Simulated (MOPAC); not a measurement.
# MNDO run of AlSiH4BrO2 (SMILES [OH][Al]([Br])[O][SiH3])

Aim: the adiabatic ionisation energy of AlSiH4BrO2 at MNDO, from 2 runs. 

The calculation is run with MOPAC 23.2.5.

1 further run of the same task is left out (set aside as unsound or not needed).

## 1. The system as given

AlSiH4BrO2 has 9 atoms, charge 0, and is taken as a singlet. SMILES: `[OH][Al]([Br])[O][SiH3]`. All atoms were displaced at random from a relaxed shape. The run starts from this shape.

Bond lengths: O1–Al2 1.680 Å, Al2–Br3 2.223 Å, Al2–O4 1.703 Å, O4–Si5 1.627 Å, O1–H6 0.959 Å, Si5–H7 1.459 Å, Si5–H8 1.504 Å, Si5–H9 1.500 Å. Some angles: O1–Al2–Br3 118.3°, O1–Al2–O4 121.7°, Br3–Al2–O4 120.0°, Al2–O4–Si5 159.0°, Al2–O1–H6 122.5°, O4–Si5–H7 109.9°, O4–Si5–H8 108.6°, O4–Si5–H9 109.8°, H7–Si5–H8 109.3°, H7–Si5–H9 110.3°.

## 2. A structure relaxation at MNDO

Contents of calc.mop:

```
GNORM=0.02 DISP BONDS CYCLES=300 MULLIK MNDO AUX(PRECISION=9) THREADS=1
AlBrH4O2Si charge 0

O      2.471091     1.241334    -0.697111
Al     1.474667     0.265676     0.239655
Br     2.358717    -0.758280     2.004277
O     -0.172755     0.049631    -0.132673
Si    -1.699489    -0.497161    -0.005464
H      2.145507     1.735323    -1.451472
H     -2.627800     0.628183     0.030133
H     -2.003184    -1.354623    -1.203382
H     -1.838908    -1.327165     1.235699
```

Launch:

```
$ mopac calc.mop
```

calc.out:

```text
MOPAC v23.2.5
MNDO CALCULATION RESULTS

 *  MNDO       - The MNDO Hamiltonian to be used
 *  THREADS=1  - MULTI-THREADING NOT USED
 *  CYCLES=    - DO A MAXIMUM OF 300 STEPS
 *  GNORM      - EXIT WHEN GRADIENT NORM DROPS BELOW 0.020
 *  AUX        - OUTPUT AUXILIARY INFORMATION
 *  DISP       - PRINT DISPERSION AND HYDROGEN BOND ENERGIES
 *  BONDS      - FINAL BOND-ORDER MATRIX TO BE PRINTED
 *  MULLIK     - THE MULLIKEN ANALYSIS TO BE PERFORMED
GNORM=0.02 DISP BONDS CYCLES=300 MULLIK MNDO AUX(PRECISION=9) THREADS=1
 AlBrH4O2Si charge 0

   ATOM   CHEMICAL          X               Y               Z
  NUMBER   SYMBOL      (ANGSTROMS)     (ANGSTROMS)     (ANGSTROMS)

     1       O          2.47109100  *   1.24133400  *  -0.69711100  *
     2      Al          1.47466700  *   0.26567600  *   0.23965500  *
     3      Br          2.35871700  *  -0.75828000  *   2.00427700  *
     4       O         -0.17275500  *   0.04963100  *  -0.13267300  *
     5      Si         -1.69948900  *  -0.49716100  *  -0.00546400  *
     6       H          2.14550700  *   1.73532300  *  -1.45147200  *
     7       H         -2.62780000  *   0.62818300  *   0.03013300  *
     8       H         -2.00318400  *  -1.35462300  *  -1.20338200  *
     9       H         -1.83890800  *  -1.32716500  *   1.23569900  *

          CARTESIAN COORDINATES

    NO.       ATOM           X           Y           Z

     1         O          2.4711      1.2413     -0.6971
     2        Al          1.4747      0.2657      0.2397
     3        Br          2.3587     -0.7583      2.0043
     4         O         -0.1728      0.0496     -0.1327
     5        Si         -1.6995     -0.4972     -0.0055
     6         H          2.1455      1.7353     -1.4515
     7         H         -2.6278      0.6282      0.0301
     8         H         -2.0032     -1.3546     -1.2034
     9         H         -1.8389     -1.3272      1.2357

           Empirical Formula: H4 O2 Al Br Si  =     9 atoms

      MOLECULAR POINT GROUP   :   Cs

      RHF CALCULATION, NO. OF DOUBLY OCCUPIED LEVELS = 15

          Geometry optimization using EF

          DIAGONAL MATRIX USED AS START HESSIAN

 CYCLE:     1 TIME:   0.000 TIME LEFT:  2.00D  GRAD.:   111.828 HEAT: -197.1292
 CYCLE:     2 TIME:   0.008 TIME LEFT:  2.00D  GRAD.:   218.751 HEAT: -198.4528
 CYCLE:     3 TIME:   0.000 TIME LEFT:  2.00D  GRAD.:   103.872 HEAT: -203.7955
 CYCLE:     4 TIME:   0.008 TIME LEFT:  2.00D  GRAD.:    79.854 HEAT: -204.9981
 CYCLE:     5 TIME:   0.000 TIME LEFT:  2.00D  GRAD.:    15.821 HEAT: -206.8403
 CYCLE:     6 TIME:   0.008 TIME LEFT:  2.00D  GRAD.:    17.982 HEAT: -206.9848
 CYCLE:     7 TIME:   0.000 TIME LEFT:  2.00D  GRAD.:    17.485 HEAT: -207.1504
 CYCLE:     8 TIME:   0.008 TIME LEFT:  2.00D  GRAD.:     9.277 HEAT: -207.3403
 CYCLE:     9 TIME:   0.000 TIME LEFT:  2.00D  GRAD.:     9.651 HEAT: -207.4070
 CYCLE:    10 TIME:   0.008 TIME LEFT:  2.00D  GRAD.:     7.464 HEAT: -207.4560
 CYCLE:    11 TIME:   0.000 TIME LEFT:  2.00D  GRAD.:     6.822 HEAT: -207.4939
 CYCLE:    12 TIME:   0.000 TIME LEFT:  2.00D  GRAD.:     4.345 HEAT: -207.5328
 CYCLE:    13 TIME:   0.008 TIME LEFT:  2.00D  GRAD.:     3.928 HEAT: -207.5683
 CYCLE:    14 TIME:   0.000 TIME LEFT:  2.00D  GRAD.:     3.986 HEAT: -207.5953
 CYCLE:    15 TIME:   0.000 TIME LEFT:  2.00D  GRAD.:     3.770 HEAT: -207.6226
 CYCLE:    16 TIME:   0.008 TIME LEFT:  2.00D  GRAD.:     3.441 HEAT: -207.6541
 CYCLE:    17 TIME:   0.000 TIME LEFT:  2.00D  GRAD.:     3.142 HEAT: -207.6790
 CYCLE:    18 TIME:   0.000 TIME LEFT:  2.00D  GRAD.:     2.903 HEAT: -207.6971
 CYCLE:    19 TIME:   0.008 TIME LEFT:  2.00D  GRAD.:     2.854 HEAT: -207.7146
 CYCLE:    20 TIME:   0.000 TIME LEFT:  2.00D  GRAD.:     3.134 HEAT: -207.7373
 CYCLE:    21 TIME:   0.008 TIME LEFT:  2.00D  GRAD.:     3.585 HEAT: -207.7673
 CYCLE:    22 TIME:   0.000 TIME LEFT:  2.00D  GRAD.:     4.287 HEAT: -207.8105
 CYCLE:    23 TIME:   0.008 TIME LEFT:  2.00D  GRAD.:     4.270 HEAT: -207.8519
 CYCLE:    24 TIME:   0.000 TIME LEFT:  2.00D  GRAD.:     3.344 HEAT: -207.8960
 CYCLE:    25 TIME:   0.008 TIME LEFT:  2.00D  GRAD.:     2.631 HEAT: -207.9123
 CYCLE:    26 TIME:   0.000 TIME LEFT:  2.00D  GRAD.:     3.618 HEAT: -207.9276
 CYCLE:    27 TIME:   0.000 TIME LEFT:  2.00D  GRAD.:     1.846 HEAT: -207.9367
 CYCLE:    28 TIME:   0.008 TIME LEFT:  2.00D  GRAD.:     1.667 HEAT: -207.9447
 CYCLE:    29 TIME:   0.000 TIME LEFT:  2.00D  GRAD.:     1.871 HEAT: -207.9531
 CYCLE:    30 TIME:   0.008 TIME LEFT:  2.00D  GRAD.:     1.721 HEAT: -207.9598
 CYCLE:    31 TIME:   0.000 TIME LEFT:  2.00D  GRAD.:     1.520 HEAT: -207.9673
 CYCLE:    32 TIME:   0.008 TIME LEFT:  2.00D  GRAD.:     1.333 HEAT: -207.9721
 CYCLE:    33 TIME:   0.000 TIME LEFT:  2.00D  GRAD.:     1.153 HEAT: -207.9779
 CYCLE:    34 TIME:   0.008 TIME LEFT:  2.00D  GRAD.:     0.998 HEAT: -207.9804
 CYCLE:    35 TIME:   0.000 TIME LEFT:  2.00D  GRAD.:     0.894 HEAT: -207.9836
 CYCLE:    36 TIME:   0.008 TIME LEFT:  2.00D  GRAD.:     0.523 HEAT: -207.9848
 CYCLE:    37 TIME:   0.000 TIME LEFT:  2.00D  GRAD.:     0.372 HEAT: -207.9853
 CYCLE:    38 TIME:   0.000 TIME LEFT:  2.00D  GRAD.:     0.337 HEAT: -207.9855
 CYCLE:    39 TIME:   0.008 TIME LEFT:  2.00D  GRAD.:     0.351 HEAT: -207.9860
 CYCLE:    40 TIME:   0.000 TIME LEFT:  2.00D  GRAD.:     0.318 HEAT: -207.9864
 CYCLE:    41 TIME:   0.008 TIME LEFT:  2.00D  GRAD.:     0.207 HEAT: -207.9865
 CYCLE:    42 TIME:   0.000 TIME LEFT:  2.00D  GRAD.:     0.146 HEAT: -207.9867
 CYCLE:    43 TIME:   0.008 TIME LEFT:  2.00D  GRAD.:     0.107 HEAT: -207.9867
 CYCLE:    44 TIME:   0.000 TIME LEFT:  2.00D  GRAD.:     0.078 HEAT: -207.9867
 CYCLE:    45 TIME:   0.008 TIME LEFT:  2.00D  GRAD.:     0.073 HEAT: -207.9867
 CYCLE:    46 TIME:   0.000 TIME LEFT:  2.00D  GRAD.:     0.068 HEAT: -207.9867
 CYCLE:    47 TIME:   0.000 TIME LEFT:  2.00D  GRAD.:     0.065 HEAT: -207.9867
 CYCLE:    48 TIME:   0.008 TIME LEFT:  2.00D  GRAD.:     0.149 HEAT: -207.9863
 CYCLE:    49 TIME:   0.000 TIME LEFT:  2.00D  GRAD.:     0.062 HEAT: -207.9869
 CYCLE:    50 TIME:   0.008 TIME LEFT:  2.00D  GRAD.:     0.073 HEAT: -207.9869
 CYCLE:    51 TIME:   0.000 TIME LEFT:  2.00D  GRAD.:     0.064 HEAT: -207.9869
 CYCLE:    52 TIME:   0.008 TIME LEFT:  2.00D  GRAD.:     0.345 HEAT: -207.9848
 CYCLE:    53 TIME:   0.000 TIME LEFT:  2.00D  GRAD.:     0.024 HEAT: -207.9870
 CYCLE:    54 TIME:   0.008 TIME LEFT:  2.00D  GRAD.:     0.016 HEAT: -207.9870

     GRADIENT =  0.01604 IS LESS THAN CUTOFF =  0.02000

 -------------------------------------------------------------------------------
 GNORM=0.02 DISP BONDS CYCLES=300 MULLIK MNDO AUX(PRECISION=9) THREADS=1
 AlBrH4O2Si charge 0

     GEOMETRY OPTIMISED USING EIGENVECTOR FOLLOWING (EF).
     SCF FIELD WAS ACHIEVED

                              MNDO CALCULATION

          FINAL HEAT OF FORMATION =       -207.98698 KCAL/MOL =    -870.21752 KJ/MOL

          TOTAL ENERGY            =     -27439.64662 KCAL/MOL = ELECTRONIC ENERGY + CORE-CORE REPULSION
          ENERGY OF ATOMS         =      27231.65964 KCAL/MOL
                              SUM =       -207.98698 KCAL/MOL
          DISPERSION ENERGY       =          0.00000 KCAL/MOL
                              SUM =       -207.98698 KCAL/MOL = FINAL HEAT OF FORMATION

          TOTAL ENERGY            =      -1189.89570 EV
          ELECTRONIC ENERGY       =      -2981.67682 EV
          CORE-CORE REPULSION     =       1791.78112 EV
          COSMO AREA              =        157.77 SQUARE ANGSTROMS
          COSMO VOLUME            =        152.49 CUBIC ANGSTROMS

          GRADIENT NORM           =          0.01604          =       0.00535 PER ATOM
          IONIZATION POTENTIAL    =         11.157765 EV
          HOMO LUMO ENERGIES (EV) =        -11.158 -0.294
          NO. OF FILLED LEVELS    =         15
          MOLECULAR WEIGHT        =        171.0014         POINT GROUP:  Cs

          MOLECULAR DIMENSIONS (Angstroms)

            Atom       Atom       Distance
            H     7   Br     3     5.53826
            H     9    H     6     5.18542
            H     8    H     7     2.20441

          SCF CALCULATIONS        =         56

          WALL-CLOCK TIME         =      0.203 SECONDS
          COMPUTATION TIME        =      0.126 SECONDS

   ATOM   CHEMICAL          X               Y               Z
  NUMBER   SYMBOL      (ANGSTROMS)     (ANGSTROMS)     (ANGSTROMS)

     1       O          2.28714946  *   1.19858294  *  -0.71383658  *
     2      Al          1.43680689  *   0.20861549  *   0.30093235  *
     3      Br          2.47013787  *  -0.72532311  *   2.01819094  *
     4       O         -0.13448443  *  -0.06772056  *   0.03274592  *
     5      Si         -1.71173393  *  -0.44061562  *  -0.10377436  *
     6       H          1.95478345  *   1.63860159  *  -1.46288286  *
     7       H         -2.44153354  *   0.73590994  *  -0.08242167  *
     8       H         -1.90227526  *  -1.09736069  *  -1.30768796  *
     9       H         -2.08651858  *  -1.25425068  *   0.94956635  *

                             CARTESIAN COORDINATES

   1    O        2.287149460     1.198582945    -0.713836579
   2   Al        1.436806885     0.208615488     0.300932351
   3   Br        2.470137865    -0.725323106     2.018190943
   4    O       -0.134484428    -0.067720564     0.032745917
   5   Si       -1.711733934    -0.440615616    -0.103774356
   6    H        1.954783453     1.638601593    -1.462882863
   7    H       -2.441533541     0.735909943    -0.082421670
   8    H       -1.902275255    -1.097360687    -1.307687957
   9    H       -2.086518585    -1.254250685     0.949566355

           Empirical Formula: H4 O2 Al Br Si  =     9 atoms

      MOLECULAR POINT GROUP   :   Cs

                  EIGENVALUES
 -39.45113 -39.11549 -24.36275 -20.07908 -18.39690 -16.28696 -14.43271 -14.01656
 -12.71042 -12.57877 -12.38996 -11.36267 -11.25393 -11.16578 -11.15776  -0.29425
   0.95494   2.75632   2.81892   2.91602   3.22005   4.07792   5.16429   7.00723

              NET ATOMIC CHARGES AND DIPOLE CONTRIBUTIONS

  ATOM NO.   TYPE          CHARGE      No. of ELECS.   s-Pop       p-Pop
    1          O          -0.536395        6.5364     1.76310     4.77330
    2         Al           1.039819        1.9602     0.70933     1.25085
    3         Br          -0.358537        7.3585     1.98934     5.36920
    4          O          -0.838253        6.8383     1.73797     5.10028
    5         Si           1.674858        2.3251     0.98322     1.34192
    6          H           0.202404        0.7976     0.79760
    7          H          -0.396471        1.3965     1.39647
    8          H          -0.396238        1.3962     1.39624
    9          H          -0.391187        1.3912     1.39119
 DIPOLE           X         Y         Z       TOTAL
 POINT-CHG.    -2.109     0.568    -1.661     2.743
 HYBRID        -0.328     0.355    -0.630     0.794
 SUM           -2.436     0.923    -2.290     3.469

          ATOMIC ORBITAL ELECTRON POPULATIONS

     Atom    s        px        py        pz
    1  O   1.76310   1.72727   1.64532   1.40071
    2 Al   0.70933   0.43521   0.36998   0.44565
    3 Br   1.98934   1.86491   1.86931   1.63498
    4  O   1.73797   1.38990   1.84207   1.86831
    5 Si   0.98322   0.41684   0.46082   0.46426
    6  H   0.79760
    7  H   1.39647
    8  H   1.39624
    9  H   1.39119

          BONDING CONTRIBUTION OF EACH M.O.

  0.9184  0.9269  0.0960  1.6249  1.9270  1.7433  1.0164  0.9267  1.3524  0.6973
  0.7513  0.7941  0.8168  0.3005  0.2491 -1.9097 -1.0303 -1.9579 -1.7036 -1.3854
 -1.3211 -1.4802 -1.5352 -1.8176

            (VALENCIES)   BOND ORDERS

     1  O     (1.976)     2 Al 0.984     6  H 0.933     4  O 0.037     3 Br 0.017

     2 Al     (2.864)     1  O 0.984     4  O 0.950     3 Br 0.870     5 Si 0.035     6  H 0.017

     3 Br     (0.932)     2 Al 0.870     4  O 0.033     1  O 0.017

     4  O     (1.811)     2 Al 0.950     5 Si 0.744     1  O 0.037     3 Br 0.033     9  H 0.017     7  H 0.015
                          8  H 0.015

     5 Si     (3.067)     9  H 0.763     8  H 0.759     7  H 0.759     4  O 0.744     2 Al 0.035

     6  H     (0.959)     1  O 0.933     2 Al 0.017

     7  H     (0.843)     5 Si 0.759     9  H 0.033     8  H 0.032     4  O 0.015

     8  H     (0.843)     5 Si 0.759     9  H 0.033     7  H 0.032     4  O 0.015

     9  H     (0.847)     5 Si 0.763     7  H 0.033     8  H 0.033     4  O 0.017

           MULLIKEN POPULATION ANALYSIS

        MULLIKEN POPULATIONS AND CHARGES

      NO.  ATOM   POPULATION      CHARGE
        1    O     6.661698     -0.661698
        2   Al     1.695164      1.304836
        3   Br     7.452989     -0.452989
        4    O     6.988399     -0.988399
        5   Si     2.026953      1.973047
        6    H     0.754900      0.245100
        7    H     1.475736     -0.475736
        8    H     1.475485     -0.475485
        9    H     1.468677     -0.468677

 *                    *
 * JOB ENDED NORMALLY *
 *                    *

 TOTAL JOB TIME:             0.20 SECONDS

 == MOPAC DONE ==
```

It took 0.22 s on 1 thread of Arm Neoverse N1, shared host.

Steps, from the record of the run:

```tsv
step	energy from the first frame kept (eV)	largest force (eV/Å)
0	0.0000	2.0419
3	-0.3412	2.2633
6	-0.4346	0.4112
9	-0.4478	0.2004
12	-0.4527	0.0871
15	-0.4564	0.0655
18	-0.4590	0.0688
21	-0.4632	0.1035
24	-0.4676	0.0463
27	-0.4690	0.0379
30	-0.4700	0.0320
33	-0.4706	0.0249
36	-0.4708	0.0078
39	-0.4708	0.0074
42	-0.4708	0.0030
45	-0.4708	0.0015
48	-0.4708	0.0018
51	-0.4707	0.0095
53	-0.4708	0.0003
```

After the run. Bond lengths: O1–Al2 1.653 Å, Al2–Br3 2.211 Å, Al2–O4 1.618 Å, O4–Si5 1.626 Å, O1–H6 0.930 Å, Si5–H7 1.385 Å, Si5–H8 1.385 Å, Si5–H9 1.383 Å. Some angles: O1–Al2–Br3 119.3°, O1–Al2–O4 120.0°, Br3–Al2–O4 120.7°, Al2–O4–Si5 174.2°, Al2–O1–H6 126.4°, O4–Si5–H7 108.4°, O4–Si5–H8 108.4°, O4–Si5–H9 109.5°, H7–Si5–H8 110.1°, H7–Si5–H9 110.2°.

## 3. The doublet cation: a structure relaxation at MNDO

Contents of run.mop:

```
GNORM=0.05 CYCLES=300 DISP CHARGE=1 MNDO AUX(PRECISION=6) THREADS=1


O      2.287149 1     1.198583 1    -0.713837 1
Al     1.436807 1     0.208615 1     0.300932 1
Br     2.470138 1    -0.725323 1     2.018191 1
O     -0.134484 1    -0.067721 1     0.032746 1
Si    -1.711734 1    -0.440616 1    -0.103774 1
H      1.954783 1     1.638602 1    -1.462883 1
H     -2.441534 1     0.735910 1    -0.082422 1
H     -1.902275 1    -1.097361 1    -1.307688 1
H     -2.086519 1    -1.254251 1     0.949566 1
```

Launch:

```
$ mopac run.mop
```

run.out (excerpt; [...] marks lines left out):

```text
MOPAC v23.2.5
MNDO CALCULATION RESULTS
[...]
 *  GNORM      - EXIT WHEN GRADIENT NORM DROPS BELOW 0.050
[...]
           Empirical Formula: H4 O2 Al Br Si  =     9 atoms
      MOLECULAR POINT GROUP   :   Cs
[...]
 CYCLE:     1 TIME:   0.070 TIME LEFT:  2.00D  GRAD.:   118.727 HEAT:  39.04015
[...]
 CYCLE:    61 TIME:   0.000 TIME LEFT:  2.00D  GRAD.:     0.043 HEAT:  19.73796
[...]
     SCF FIELD WAS ACHIEVED
[...]
                              SUM =         19.73796 KCAL/MOL = FINAL HEAT OF FORMATION
          TOTAL ENERGY            =      -1180.02061 EV
          ELECTRONIC ENERGY       =      -2966.59357 EV
          CORE-CORE REPULSION     =       1786.57297 EV
          COSMO AREA              =        157.81 SQUARE ANGSTROMS
          COSMO VOLUME            =        152.99 CUBIC ANGSTROMS
          GRADIENT NORM           =          0.04313          =       0.01438 PER ATOM
          IONIZATION POTENTIAL    =         14.777412 EV
          ALPHA SOMO LUMO (EV)    =        -14.778 -5.119
          BETA  SOMO LUMO (EV)    =        -14.777 -6.820
          NO. OF ALPHA ELECTRONS  =         15
          NO. OF BETA  ELECTRONS  =         14
          MOLECULAR WEIGHT        =        171.0014         POINT GROUP:  Cs
[...]
              NET ATOMIC CHARGES AND DIPOLE CONTRIBUTIONS
  ATOM NO.   TYPE          CHARGE      No. of ELECS.   s-Pop       p-Pop
    1          O          -0.552044        6.5520     1.72089     4.83116
    2         Al           1.110960        1.8890     0.70042     1.18862
    3         Br          -0.278536        7.2785     1.99020     5.28834
    4          O          -0.827187        6.8272     1.74508     5.08210
    5         Si           1.767556        2.2324     1.03438     1.19807
    6          H           0.251608        0.7484     0.74839
    7          H          -0.248876        1.2489     1.24888
    8          H          -0.250070        1.2501     1.25007
    9          H           0.026589        0.9734     0.97341
 DIPOLE           X         Y         Z       TOTAL
 POINT-CHG.   -12.554     0.335    -5.692    13.788
 HYBRID        -0.059     0.635    -0.907     1.109
 SUM          -12.613     0.970    -6.599    14.268
[...]
                    (S**2)  =    0.751769
[...]
 * JOB ENDED NORMALLY *
[...]
```

It took 0.34 s on 1 thread of Arm Neoverse N1, shared host.

Step by step:

```tsv
step	energy from the first frame kept (eV)	largest force (eV/Å)
0	0.0000	3.8627
3	-0.4262	1.9059
6	-0.7218	0.9185
9	-0.7720	0.3924
12	-0.7927	0.1920
15	-0.8105	0.1533
18	-0.8240	0.1538
21	-0.8292	0.1013
24	-0.8338	0.1125
27	-0.8349	0.0530
30	-0.8363	0.0222
33	-0.8366	0.0114
36	-0.8367	0.0075
39	-0.8367	0.0122
42	-0.8368	0.0215
45	-0.8369	0.0058
48	-0.8369	0.0054
51	-0.8370	0.0038
54	-0.8370	0.0039
57	-0.8370	0.0019
60	-0.8370	0.0011
```

After the run. Bond lengths: O1–Al2 1.605 Å, Al2–Br3 2.187 Å, Al2–O4 1.691 Å, O4–Si5 1.550 Å, O1–H6 0.926 Å, Si5–H7 1.363 Å, Si5–H8 1.362 Å. Angles: O1–Al2–Br3 128.1°, O1–Al2–O4 118.6°, Br3–Al2–O4 113.4°, Al2–O4–Si5 173.3°, Al2–O1–H6 142.2°, O4–Si5–H7 116.7°, O4–Si5–H8 116.7°, H7–Si5–H8 125.9°. A long bond or contact: Si5–H9 1.957 Å.

## 4. Results

Level: MNDO.

| quantity | value |
| --- | --- |
| run 1, MNDO: total energy at the end | -43.72786 Eh |
| run 1, MNDO: dipole moment | 3.47 D |
| run 1, MNDO: HOMO energy | -11.16 eV |
| run 1, MNDO: LUMO energy | -0.29 eV |
| run 1, MNDO: HOMO–LUMO gap | 10.86 eV |
| run 1, MNDO: heat of formation | -208.0 kcal/mol |
| doublet cation: total energy at the end | -43.36496 Eh |
| doublet cation: HOMO energy (over α and β) | -14.78 eV |
| doublet cation: LUMO energy (over α and β) | -6.82 eV |
| doublet cation: heat of formation | 19.7 kcal/mol |
| doublet cation: ⟨S²⟩ | 0.752 |
| adiabatic ionisation energy (to the doublet cation, no zero-point term) | 9.875 eV |

In words: The adiabatic ionisation energy (to the doublet cation, no zero-point term) is 9.88 eV (953 kJ/mol). The second species lost a bond as it relaxed, so this leads to another structure. The optimisation (run 1, MNDO) took 53 steps and changed the energy by -0.471 eV. Mulliken charges (run 1, MNDO) run from -0.99 on O4 to +1.97 on Si5. The optimisation (doublet cation) took 60 steps and changed the energy by -0.837 eV.
